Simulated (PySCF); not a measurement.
# C2H8BOP: core binding energies at several levels of theory

How much do the core binding energies of C2H8BOP (`CCOBP`) depend on the level of theory, and what does each level cost?

Computed with PySCF 2.14.0, with density-fitted response routines of our own, on a single molecule in the gas phase. Atoms count from 0, in the outputs and in this text.

## (1) The molecule as given

13 atoms, charge 0, multiplicity 1; geometry from: GFN2-xTB. The atoms were then displaced at random by about 0.01 Å, so the start is not that level's minimum.

Bonds of the start (Å): C0–C1 1.50, C1–O2 1.41, O2–B3 1.37, B3–P4 1.91, C0–H5 1.10, C0–H6 1.11, C0–H7 1.06, C1–H8 1.09, C1–H9 1.11, B3–H10 1.16, P4–H11 1.40, P4–H12 1.38.

## (2) Geometry optimisation at PBE0-D3(BJ)/def2-SVP

The job: settings as JSON, then the geometry in Å.

```
{"job": {"xc": "PBE0", "basis": "def2-SVP", "d3": "d3bj", "grid": 1, "shake": 0.01, "kind": "geom"}, "charge": 0, "multiplicity": 1}
C     -2.058280    -0.497920    -0.409160
C     -0.677770    -0.415630     0.160870
O     -0.158630     0.883330    -0.023570
B      1.169130     1.175120    -0.187220
P      2.531600    -0.162680    -0.270370
H     -2.061480    -0.241510    -1.478680
H     -2.705550     0.253490     0.083640
H     -2.477280    -1.461050    -0.274110
H     -0.023580    -1.145980    -0.305830
H     -0.697320    -0.628650     1.248900
H      1.374660     2.303750    -0.346440
H      3.545360     0.646000     0.248150
H      2.244970    -0.725150     0.959750
```

Run with:

```bash
$ OMP_NUM_THREADS=1 python probes_run.py task.json out
```

The driver reads the jobs from task.json and runs them one after another.

Output:

```text
step   0  E = -521.90255378  max force = 0.035346
step   1  E = -521.90741228  max force = 0.006219
step   2  E = -521.90777799  max force = 0.001162
step   3  E = -521.90786611  max force = 0.001198
step   4  E = -521.90792774  max force = 0.002580
step   5  E = -521.90798740  max force = 0.000824
step   6  E = -521.90799731  max force = 0.000307
optimisation converged
```

Run time: 29 s. Hardware: 1 thread of Arm Neoverse V1, shared host; peak memory 0.47 GiB.

Along the way:

```tsv
step	energy from step 0 (eV)	largest force component (eV/Å)
0	0.0000	1.8176
1	-0.1322	0.3198
2	-0.1422	0.0598
3	-0.1446	0.0616
4	-0.1462	0.1327
5	-0.1479	0.0424
6	-0.1481	0.0158
```

Close pairs (by a distance rule), those that changed most:

```tsv
bond	before (Å)	after (Å)	change (Å)
B3–H10	1.158	1.211	+0.053
P4–H12	1.383	1.426	+0.044
C0–H7	1.059	1.100	+0.041
O2–B3	1.369	1.343	-0.026
P4–H11	1.397	1.423	+0.026
C1–H8	1.086	1.105	+0.019
B3–P4	1.911	1.930	+0.019
C0–C1	1.496	1.509	+0.013
```

The next job starts from the end point, and lists it.

```tsv
at the end point	value
point group (found at 0.08 Å tolerance)	C1
rotational constants (GHz, main isotopes)	10.457, 1.760, 1.568
dipole moment (D)	1.85
```

## (3) X-ray photoelectron lines: SCAN, X2C

The job: settings as JSON, then the geometry in Å.

```
{"job": {"kind": "xps"}, "charge": 0, "multiplicity": 1}
C     -2.036240    -0.535619    -0.554711
C     -0.647121    -0.434530     0.025538
O     -0.171452     0.891247    -0.118959
B      1.127198     1.233541    -0.098123
P      2.565822    -0.046731     0.027493
H     -2.026726    -0.301078    -1.629381
H     -2.715979     0.170875    -0.056367
H     -2.433062    -1.553203    -0.424573
H      0.039962    -1.137249    -0.480435
H     -0.652623    -0.694721     1.098414
H      1.379280     2.404530    -0.274594
H      3.469419     0.786405     0.743965
H      2.110587    -0.789871     1.156497
```

With the program's defaults for keys left out, this is: delta-SCF UKS SCAN, pcX-2 on the ionised atom, pcseg-1 elsewhere, spin-free X2C.

Output:

```text
ground state, core basis on atom 0 (C), 145 functions
  cycle   1  E = -523.12783698  |g| = 5.86e-01
  cycle   2  E = -522.93568940  |g| = 1.13e+00
  cycle   3  E = -523.19558434  |g| = 1.85e-01
  cycle   4  E = -523.20342054  |g| = 4.13e-02
  cycle   5  E = -523.20382314  |g| = 1.18e-02
  cycle   6  E = -523.20385483  |g| = 3.84e-03
  cycle   7  E = -523.20385868  |g| = 1.38e-03
  cycle   8  E = -523.20385881  |g| = 3.62e-04
  E(ground) = -523.23462418 Eh
hole in C 1s of atom 0
  cycle   1  E = -511.95574028  |g| = 1.50e+00
  cycle   2  E = -509.95876598  |g| = 2.20e+00
  cycle   3  E = -512.37794182  |g| = 4.47e-01
  cycle   4  E = -512.49007855  |g| = 1.77e-01
  cycle   5  E = -512.50786186  |g| = 6.90e-02
  cycle   6  E = -512.51045915  |g| = 1.99e-02
  cycle   7  E = -512.51063206  |g| = 1.13e-02
  cycle   8  E = -512.51068818  |g| = 4.29e-03
  cycle   9  E = -512.51069712  |g| = 1.40e-03
  cycle  10  E = -512.51069817  |g| = 6.10e-04
  cycle  11  E = -512.51069892  |g| = 2.47e-04
  E(ion) = -512.54035554 Eh   <S^2> = 0.7670   hole on atom = 1.000   binding energy = 291.006 eV
ground state, core basis on atom 1 (C), 145 functions
  cycle   1  E = -523.20624889  |g| = 5.85e-02
  cycle   2  E = -523.20621393  |g| = 2.27e-02
  cycle   3  E = -523.20623334  |g| = 2.16e-02
  cycle   4  E = -523.20633270  |g| = 5.45e-03
  cycle   5  E = -523.20634052  |g| = 6.83e-04
  cycle   6  E = -523.20633970  |g| = 7.38e-05
  E(ground) = -523.23672584 Eh
hole in C 1s of atom 1
  cycle   1  E = -511.89580371  |g| = 1.51e+00
  cycle   2  E = -509.30721806  |g| = 2.53e+00
  cycle   3  E = -512.01991067  |g| = 9.56e-01
  cycle   4  E = -512.36278277  |g| = 5.05e-01
  cycle   5  E = -512.45051340  |g| = 1.28e-01
  cycle   6  E = -512.45643032  |g| = 3.47e-02
  cycle   7  E = -512.45718752  |g| = 1.07e-02
  cycle   8  E = -512.45726960  |g| = 4.90e-03
  cycle   9  E = -512.45728611  |g| = 2.65e-03
  cycle  10  E = -512.45729335  |g| = 1.36e-03
  cycle  11  E = -512.45729582  |g| = 3.36e-04
  E(ion) = -512.48678065 Eh   <S^2> = 0.7750   hole on atom = 1.000   binding energy = 292.521 eV
ground state, core basis on atom 2 (O), 145 functions
  cycle   1  E = -523.23395001  |g| = 1.02e-01
  cycle   2  E = -523.23234863  |g| = 1.05e-01
  cycle   3  E = -523.23374608  |g| = 6.05e-02
  cycle   4  E = -523.23439508  |g| = 5.34e-03
  cycle   5  E = -523.23440193  |g| = 7.04e-04
  cycle   6  E = -523.23440192  |g| = 1.36e-04
  E(ground) = -523.26231959 Eh
hole in O 1s of atom 2
  cycle   1  E = -502.60362324  |g| = 2.23e+00
  cycle   2  E = -501.65527035  |g| = 2.40e+00
  cycle   3  E = -503.25113959  |g| = 5.63e-01
  cycle   4  E = -503.24286578  |g| = 4.88e-01
  cycle   5  E = -503.43139807  |g| = 9.26e-02
  cycle   6  E = -503.43669302  |g| = 3.48e-02
  cycle   7  E = -503.43731451  |g| = 9.58e-03
  cycle   8  E = -503.43735756  |g| = 1.89e-03
  cycle   9  E = -503.43736047  |g| = 6.13e-04
  cycle  10  E = -503.43735921  |g| = 2.43e-04
  E(ion) = -503.46595100 Eh   <S^2> = 0.7625   hole on atom = 1.000   binding energy = 538.687 eV
ground state, core basis on atom 3 (B), 145 functions
  cycle   1  E = -523.19748214  |g| = 1.05e-01
  cycle   2  E = -523.19227282  |g| = 1.90e-01
  cycle   3  E = -523.19914703  |g| = 1.71e-02
  cycle   4  E = -523.19917683  |g| = 1.05e-02
  cycle   5  E = -523.19921558  |g| = 1.08e-03
  cycle   6  E = -523.19921715  |g| = 2.33e-04
  E(ground) = -523.23103234 Eh
hole in B 1s of atom 3
  cycle   1  E = -515.56658306  |g| = 1.17e+00
  cycle   2  E = -513.98752099  |g| = 1.91e+00
  cycle   3  E = -515.83983952  |g| = 4.67e-01
  cycle   4  E = -515.87962803  |g| = 4.27e-01
  cycle   5  E = -515.97014096  |g| = 1.86e-01
  cycle   6  E = -515.98529088  |g| = 3.72e-02
  cycle   7  E = -515.98604504  |g| = 1.36e-02
  cycle   8  E = -515.98621029  |g| = 6.08e-03
  cycle   9  E = -515.98625256  |g| = 3.88e-03
  cycle  10  E = -515.98627486  |g| = 1.90e-03
  cycle  11  E = -515.98628079  |g| = 1.24e-03
  cycle  12  E = -515.98628428  |g| = 3.30e-04
  E(ion) = -516.01824234 Eh   <S^2> = 0.8140   hole on atom = 1.000   binding energy = 196.270 eV
ground state, core basis on atom 4 (P), 156 functions
  cycle   1  E = -523.31672344  |g| = 3.39e-01
  cycle   2  E = -523.31669602  |g| = 2.93e-02
  cycle   3  E = -523.31644873  |g| = 4.24e-02
  cycle   4  E = -523.31696754  |g| = 8.56e-03
  cycle   5  E = -523.31698060  |g| = 4.15e-03
  cycle   6  E = -523.31698526  |g| = 4.39e-04
  E(ground) = -523.31778692 Eh
hole in P 1s of atom 4
  cycle   1  E = -443.17074516  |g| = 4.72e+00
  cycle   2  E = -442.51825485  |g| = 2.46e+00
  cycle   3  E = -442.60761421  |g| = 1.56e+00
  cycle   4  E = -444.19663469  |g| = 4.86e-01
  cycle   5  E = -444.27677161  |g| = 2.96e-01
  cycle   6  E = -444.31061241  |g| = 1.01e-01
  cycle   7  E = -444.31435876  |g| = 4.31e-02
  cycle   8  E = -444.31521625  |g| = 9.38e-03
  cycle   9  E = -444.31526257  |g| = 3.14e-03
  cycle  10  E = -444.31526672  |g| = 8.01e-04
  cycle  11  E = -444.31526768  |g| = 3.07e-04
  E(ion) = -444.31690619 Eh   <S^2> = 0.7519   hole on atom = 1.000   binding energy = 2149.723 eV
hole in P 2p of atom 4
  cycle   1  E = -517.90721430  |g| = 1.38e+00
  cycle   2  E = -517.69683840  |g| = 1.26e+00
  cycle   3  E = -518.17929181  |g| = 4.83e-01
  cycle   4  E = -518.27344855  |g| = 2.24e-01
  cycle   5  E = -518.28991421  |g| = 7.04e-02
  cycle   6  E = -518.29234368  |g| = 1.94e-02
  cycle   7  E = -518.29252305  |g| = 5.78e-03
  cycle   8  E = -518.29254072  |g| = 2.03e-03
  cycle   9  E = -518.29254315  |g| = 7.17e-04
  cycle  10  E = -518.29254281  |g| = 3.16e-04
  E(ion) = -518.30435163 Eh   <S^2> = 0.7535   hole on atom = 1.002   binding energy = 136.423 eV
  2p3/2 = 136.192 eV   2p1/2 = 137.084 eV
```

It took 33 s on 1 thread of Arm Neoverse V1, shared host; peak memory 0.6 GiB.

The holes in one table. −ε is the ground-state orbital energy:

```tsv
hole	stands for	environment	ΔSCF (eV; 2p as the shell's mean)	−ε (eV)	⟨S²⟩
C1s on C0	C0	methyl carbon	291.01	273.7	0.767
C1s on C1	C1	sp3 CH2 bonded to O	292.52	275.4	0.775
O1s on O2	O2	oxygen bonded to C, B	538.69	517.4	0.763
B1s on B3	B3	boron bonded to O, P, H	196.27	180.8	0.814
P1s on P4	P4	phosphorus bonded to B, 2 H	2149.72	2092.4	0.752
P2p on P4	P4	phosphorus bonded to B, 2 H	136.49	125.4	0.753
```

With the spin-orbit splitting: P4 2p3/2 136.19, 2p1/2 137.08 eV. The table gives each 2p level as the mean over the whole 2p shell (two parts 2p3/2, one part 2p1/2), which differs a little from the single hole in the log.

## (4) X-ray photoelectron lines: B3LYP, X2C

The job, as its differences from that of step 3:

```diff
@@ -1,2 +1,2 @@
-{"job": {"kind": "xps"}, "charge": 0, "multiplicity": 1}
+{"job": {"kind": "xps", "xc": "B3LYP"}, "charge": 0, "multiplicity": 1}
 C     -2.036240    -0.535619    -0.554711
```

Level: delta-SCF UKS B3LYP, pcX-2 on the ionised atom, pcseg-1 elsewhere, spin-free X2C.

Output:

```text
ground state, core basis on atom 0 (C), 145 functions
  cycle   1  E = -523.24196898  |g| = 5.78e-01
  cycle   2  E = -523.10099231  |g| = 1.03e+00
  cycle   3  E = -523.30829640  |g| = 1.20e-01
  cycle   4  E = -523.31137464  |g| = 3.45e-02
  cycle   5  E = -523.31164813  |g| = 6.61e-03
  cycle   6  E = -523.31165829  |g| = 1.63e-03
  cycle   7  E = -523.31165909  |g| = 2.94e-04
  E(ground) = -523.31173333 Eh
hole in C 1s of atom 0
  cycle   1  E = -512.06681821  |g| = 1.51e+00
  cycle   2  E = -511.68982080  |g| = 1.63e+00
  cycle   3  E = -512.58966352  |g| = 2.47e-01
  cycle   4  E = -512.61035763  |g| = 9.11e-02
  cycle   5  E = -512.61342997  |g| = 3.03e-02
  cycle   6  E = -512.61377354  |g| = 5.36e-03
  cycle   7  E = -512.61379328  |g| = 1.93e-03
  cycle   8  E = -512.61379649  |g| = 7.79e-04
  cycle   9  E = -512.61379798  |g| = 3.40e-04
  E(ion) = -512.61386400 Eh   <S^2> = 0.7595   hole on atom = 1.000   binding energy = 291.104 eV
ground state, core basis on atom 1 (C), 145 functions
  cycle   1  E = -523.31348597  |g| = 4.37e-02
  cycle   2  E = -523.31345813  |g| = 2.09e-02
  cycle   3  E = -523.31350952  |g| = 1.41e-02
  cycle   4  E = -523.31355563  |g| = 9.73e-04
  cycle   5  E = -523.31355547  |g| = 4.15e-04
  E(ground) = -523.31371261 Eh
hole in C 1s of atom 1
  cycle   1  E = -512.00622983  |g| = 1.51e+00
  cycle   2  E = -509.85023520  |g| = 2.45e+00
  cycle   3  E = -512.30140792  |g| = 7.39e-01
  cycle   4  E = -512.49249004  |g| = 4.36e-01
  cycle   5  E = -512.55765176  |g| = 8.83e-02
  cycle   6  E = -512.56081740  |g| = 2.03e-02
  cycle   7  E = -512.56106580  |g| = 4.80e-03
  cycle   8  E = -512.56108293  |g| = 1.63e-03
  cycle   9  E = -512.56108631  |g| = 7.49e-04
  cycle  10  E = -512.56108667  |g| = 3.12e-04
  E(ion) = -512.56110640 Eh   <S^2> = 0.7618   hole on atom = 1.000   binding energy = 292.593 eV
ground state, core basis on atom 2 (O), 145 functions
  cycle   1  E = -523.34034072  |g| = 6.92e-02
  cycle   2  E = -523.33997748  |g| = 5.56e-02
  cycle   3  E = -523.34027580  |g| = 3.69e-02
  cycle   4  E = -523.34050194  |g| = 2.58e-03
  cycle   5  E = -523.34050600  |g| = 3.47e-04
  E(ground) = -523.34016267 Eh
hole in O 1s of atom 2
  cycle   1  E = -502.72378115  |g| = 2.24e+00
  cycle   2  E = -502.11573552  |g| = 2.29e+00
  cycle   3  E = -503.47109488  |g| = 4.03e-01
  cycle   4  E = -503.50290448  |g| = 2.54e-01
  cycle   5  E = -503.55165434  |g| = 4.82e-02
  cycle   6  E = -503.55298935  |g| = 1.01e-02
  cycle   7  E = -503.55303657  |g| = 3.73e-03
  cycle   8  E = -503.55304372  |g| = 6.31e-04
  cycle   9  E = -503.55304337  |g| = 2.01e-04
  E(ion) = -503.55275483 Eh   <S^2> = 0.7570   hole on atom = 1.000   binding energy = 538.443 eV
ground state, core basis on atom 3 (B), 145 functions
  cycle   1  E = -523.30805001  |g| = 6.07e-02
  cycle   2  E = -523.30698564  |g| = 9.21e-02
  cycle   3  E = -523.30852614  |g| = 1.03e-02
  cycle   4  E = -523.30854380  |g| = 3.79e-03
  cycle   5  E = -523.30854760  |g| = 3.38e-04
  E(ground) = -523.30838437 Eh
hole in B 1s of atom 3
  cycle   1  E = -515.65879442  |g| = 1.17e+00
  cycle   2  E = -514.36898139  |g| = 1.78e+00
  cycle   3  E = -515.95755496  |g| = 4.32e-01
  cycle   4  E = -516.03804482  |g| = 3.00e-01
  cycle   5  E = -516.07670273  |g| = 1.35e-01
  cycle   6  E = -516.08365216  |g| = 1.91e-02
  cycle   7  E = -516.08390911  |g| = 4.52e-03
  cycle   8  E = -516.08393388  |g| = 1.96e-03
  cycle   9  E = -516.08394212  |g| = 1.15e-03
  cycle  10  E = -516.08394560  |g| = 6.78e-04
  cycle  11  E = -516.08394685  |g| = 2.15e-04
  E(ion) = -516.08382097 Eh   <S^2> = 0.7724   hole on atom = 1.000   binding energy = 196.590 eV
ground state, core basis on atom 4 (P), 156 functions
  cycle   1  E = -523.40599696  |g| = 1.92e-01
  cycle   2  E = -523.40608442  |g| = 3.62e-02
  cycle   3  E = -523.40605161  |g| = 2.99e-02
  cycle   4  E = -523.40618410  |g| = 1.25e-02
  cycle   5  E = -523.40621311  |g| = 1.18e-03
  cycle   6  E = -523.40621287  |g| = 1.83e-04
  E(ground) = -523.40632849 Eh
hole in P 1s of atom 4
  cycle   1  E = -443.33049601  |g| = 4.76e+00
  cycle   2  E = -443.68741277  |g| = 2.08e+00
  cycle   3  E = -444.19774513  |g| = 7.48e-01
  cycle   4  E = -444.39088612  |g| = 4.30e-01
  cycle   5  E = -444.45823373  |g| = 1.52e-01
  cycle   6  E = -444.46805376  |g| = 1.62e-02
  cycle   7  E = -444.46819045  |g| = 6.40e-03
  cycle   8  E = -444.46821192  |g| = 8.50e-04
  cycle   9  E = -444.46821188  |g| = 2.76e-04
  E(ion) = -444.46836928 Eh   <S^2> = 0.7517   hole on atom = 1.000   binding energy = 2148.011 eV
hole in P 2p of atom 4
  cycle   1  E = -518.02114324  |g| = 1.37e+00
  cycle   2  E = -518.02344151  |g| = 1.09e+00
  cycle   3  E = -518.36155337  |g| = 2.84e-01
  cycle   4  E = -518.38781394  |g| = 1.65e-01
  cycle   5  E = -518.39751549  |g| = 3.53e-02
  cycle   6  E = -518.39815788  |g| = 5.69e-03
  cycle   7  E = -518.39817447  |g| = 1.00e-03
  cycle   8  E = -518.39817503  |g| = 4.90e-04
  E(ion) = -518.39835577 Eh   <S^2> = 0.7523   hole on atom = 1.002   binding energy = 136.274 eV
  2p3/2 = 136.042 eV   2p1/2 = 136.928 eV
```

Wall time 36 s (1 thread of Arm Neoverse V1, shared host); peak memory 0.68 GiB.

Binding energies by hole, beside the orbital energy of the ground state; the difference holds orbital relaxation and, for a density functional, its self-interaction error:

```tsv
hole	stands for	environment	ΔSCF (eV; 2p as the shell's mean)	−ε (eV)	⟨S²⟩
C1s on C0	C0	methyl carbon	291.10	277.1	0.760
C1s on C1	C1	sp3 CH2 bonded to O	292.59	278.8	0.762
O1s on O2	O2	oxygen bonded to C, B	538.44	521.6	0.757
B1s on B3	B3	boron bonded to O, P, H	196.59	184.4	0.772
P1s on P4	P4	phosphorus bonded to B, 2 H	2148.01	2101.9	0.752
P2p on P4	P4	phosphorus bonded to B, 2 H	136.34	127.7	0.752
```

With the spin-orbit splitting: P4 2p3/2 136.04, 2p1/2 136.93 eV. The table gives each 2p level as the mean over the whole 2p shell (two parts 2p3/2, one part 2p1/2), which differs a little from the single hole in the log.

## (5) Core holes by ΔSCF: PBE0, X2C

The job, as its differences from that of step 4:

```diff
@@ -1,2 +1,2 @@
-{"job": {"kind": "xps", "xc": "B3LYP"}, "charge": 0, "multiplicity": 1}
+{"job": {"kind": "xps", "xc": "PBE0"}, "charge": 0, "multiplicity": 1}
 C     -2.036240    -0.535619    -0.554711
```

Level: delta-SCF UKS PBE0, pcX-2 on the ionised atom, pcseg-1 elsewhere, spin-free X2C.

Output:

```text
ground state, core basis on atom 0 (C), 145 functions
  cycle   1  E = -522.87315220  |g| = 5.18e-01
  cycle   2  E = -522.79061911  |g| = 8.42e-01
  cycle   3  E = -522.92782153  |g| = 9.42e-02
  cycle   4  E = -522.92969662  |g| = 2.77e-02
  cycle   5  E = -522.92987448  |g| = 4.76e-03
  cycle   6  E = -522.92987960  |g| = 1.13e-03
  cycle   7  E = -522.92988049  |g| = 1.80e-04
  E(ground) = -522.92998958 Eh
hole in C 1s of atom 0
  cycle   1  E = -511.70736363  |g| = 1.51e+00
  cycle   2  E = -511.45656492  |g| = 1.51e+00
  cycle   3  E = -512.23170428  |g| = 2.33e-01
  cycle   4  E = -512.25091528  |g| = 7.61e-02
  cycle   5  E = -512.25309093  |g| = 2.55e-02
  cycle   6  E = -512.25334385  |g| = 4.70e-03
  cycle   7  E = -512.25335831  |g| = 1.97e-03
  cycle   8  E = -512.25336205  |g| = 7.64e-04
  cycle   9  E = -512.25336332  |g| = 3.03e-04
  E(ion) = -512.25344706 Eh   <S^2> = 0.7625   hole on atom = 1.000   binding energy = 290.524 eV
ground state, core basis on atom 1 (C), 145 functions
  cycle   1  E = -522.93227187  |g| = 5.91e-02
  cycle   2  E = -522.93226330  |g| = 1.78e-02
  cycle   3  E = -522.93228092  |g| = 1.54e-02
  cycle   4  E = -522.93233481  |g| = 1.14e-03
  cycle   5  E = -522.93233470  |g| = 3.32e-04
  E(ground) = -522.93252273 Eh
hole in C 1s of atom 1
  cycle   1  E = -511.64678299  |g| = 1.51e+00
  cycle   2  E = -510.02565576  |g| = 2.25e+00
  cycle   3  E = -512.02832657  |g| = 5.97e-01
  cycle   4  E = -512.14902192  |g| = 3.74e-01
  cycle   5  E = -512.19780992  |g| = 7.38e-02
  cycle   6  E = -512.20002933  |g| = 1.54e-02
  cycle   7  E = -512.20016893  |g| = 4.38e-03
  cycle   8  E = -512.20018626  |g| = 1.73e-03
  cycle   9  E = -512.20018894  |g| = 8.80e-04
  cycle  10  E = -512.20019064  |g| = 3.37e-04
  E(ion) = -512.20022871 Eh   <S^2> = 0.7657   hole on atom = 1.000   binding energy = 292.041 eV
ground state, core basis on atom 2 (O), 145 functions
  cycle   1  E = -522.95932143  |g| = 9.19e-02
  cycle   2  E = -522.95907494  |g| = 4.88e-02
  cycle   3  E = -522.95910798  |g| = 4.74e-02
  cycle   4  E = -522.95948426  |g| = 3.17e-03
  cycle   5  E = -522.95948756  |g| = 3.41e-04
  E(ground) = -522.95923669 Eh
hole in O 1s of atom 2
  cycle   1  E = -502.35639637  |g| = 2.24e+00
  cycle   2  E = -501.91719406  |g| = 2.16e+00
  cycle   3  E = -503.12433062  |g| = 3.68e-01
  cycle   4  E = -503.15969245  |g| = 1.95e-01
  cycle   5  E = -503.18759781  |g| = 3.90e-02
  cycle   6  E = -503.18845365  |g| = 6.38e-03
  cycle   7  E = -503.18847428  |g| = 2.61e-03
  cycle   8  E = -503.18847769  |g| = 5.84e-04
  cycle   9  E = -503.18847844  |g| = 2.01e-04
  E(ion) = -503.18825105 Eh   <S^2> = 0.7584   hole on atom = 1.000   binding energy = 537.996 eV
ground state, core basis on atom 3 (B), 145 functions
  cycle   1  E = -522.92601153  |g| = 7.30e-02
  cycle   2  E = -522.92492393  |g| = 9.63e-02
  cycle   3  E = -522.92659075  |g| = 1.45e-02
  cycle   4  E = -522.92662824  |g| = 3.24e-03
  cycle   5  E = -522.92663053  |g| = 2.87e-04
  E(ground) = -522.92651198 Eh
hole in B 1s of atom 3
  cycle   1  E = -515.30072777  |g| = 1.17e+00
  cycle   2  E = -514.21531428  |g| = 1.67e+00
  cycle   3  E = -515.60822120  |g| = 4.13e-01
  cycle   4  E = -515.69440404  |g| = 2.41e-01
  cycle   5  E = -515.71877458  |g| = 1.22e-01
  cycle   6  E = -515.72443698  |g| = 1.57e-02
  cycle   7  E = -515.72464090  |g| = 4.71e-03
  cycle   8  E = -515.72468173  |g| = 2.63e-03
  cycle   9  E = -515.72470399  |g| = 1.54e-03
  cycle  10  E = -515.72471291  |g| = 8.32e-04
  cycle  11  E = -515.72471426  |g| = 2.66e-04
  E(ion) = -515.72463967 Eh   <S^2> = 0.7880   hole on atom = 1.000   binding energy = 195.973 eV
ground state, core basis on atom 4 (P), 156 functions
  cycle   1  E = -523.02414480  |g| = 2.42e-01
  cycle   2  E = -523.02420347  |g| = 2.62e-02
  cycle   3  E = -523.02416162  |g| = 2.50e-02
  cycle   4  E = -523.02425738  |g| = 8.64e-03
  cycle   5  E = -523.02427191  |g| = 5.56e-04
  cycle   6  E = -523.02427072  |g| = 9.78e-05
  E(ground) = -523.02446915 Eh
hole in P 1s of atom 4
  cycle   1  E = -442.97546768  |g| = 4.76e+00
  cycle   2  E = -443.46665010  |g| = 1.93e+00
  cycle   3  E = -443.92719016  |g| = 6.28e-01
  cycle   4  E = -444.06110022  |g| = 3.53e-01
  cycle   5  E = -444.10762233  |g| = 1.13e-01
  cycle   6  E = -444.11308100  |g| = 1.11e-02
  cycle   7  E = -444.11314721  |g| = 4.23e-03
  cycle   8  E = -444.11315638  |g| = 5.89e-04
  cycle   9  E = -444.11315668  |g| = 2.42e-04
  E(ion) = -444.11339853 Eh   <S^2> = 0.7518   hole on atom = 1.000   binding energy = 2147.280 eV
hole in P 2p of atom 4
  cycle   1  E = -517.64881359  |g| = 1.36e+00
  cycle   2  E = -517.71926796  |g| = 9.97e-01
  cycle   3  E = -517.99902907  |g| = 2.41e-01
  cycle   4  E = -518.01788438  |g| = 1.40e-01
  cycle   5  E = -518.02499643  |g| = 2.81e-02
  cycle   6  E = -518.02540274  |g| = 4.33e-03
  cycle   7  E = -518.02541105  |g| = 8.41e-04
  cycle   8  E = -518.02541244  |g| = 3.96e-04
  E(ion) = -518.02567531 Eh   <S^2> = 0.7527   hole on atom = 1.002   binding energy = 136.024 eV
  2p3/2 = 135.790 eV   2p1/2 = 136.672 eV
```

Run time: 35 s. Hardware: 1 thread of Arm Neoverse V1, shared host; peak memory 0.64 GiB.

The holes in one table. −ε is the ground-state orbital energy:

```tsv
hole	stands for	environment	ΔSCF (eV; 2p as the shell's mean)	−ε (eV)	⟨S²⟩
C1s on C0	C0	methyl carbon	290.52	278.4	0.762
C1s on C1	C1	sp3 CH2 bonded to O	292.04	280.1	0.766
O1s on O2	O2	oxygen bonded to C, B	538.00	523.8	0.758
B1s on B3	B3	boron bonded to O, P, H	195.97	185.4	0.788
P1s on P4	P4	phosphorus bonded to B, 2 H	2147.28	2106.1	0.752
P2p on P4	P4	phosphorus bonded to B, 2 H	136.08	128.6	0.753
```

With the spin-orbit splitting: P4 2p3/2 135.79, 2p1/2 136.67 eV. The table gives each 2p level as the mean over the whole 2p shell (two parts 2p3/2, one part 2p1/2), which differs a little from the single hole in the log.

(Part 1 of 3 ends here.)
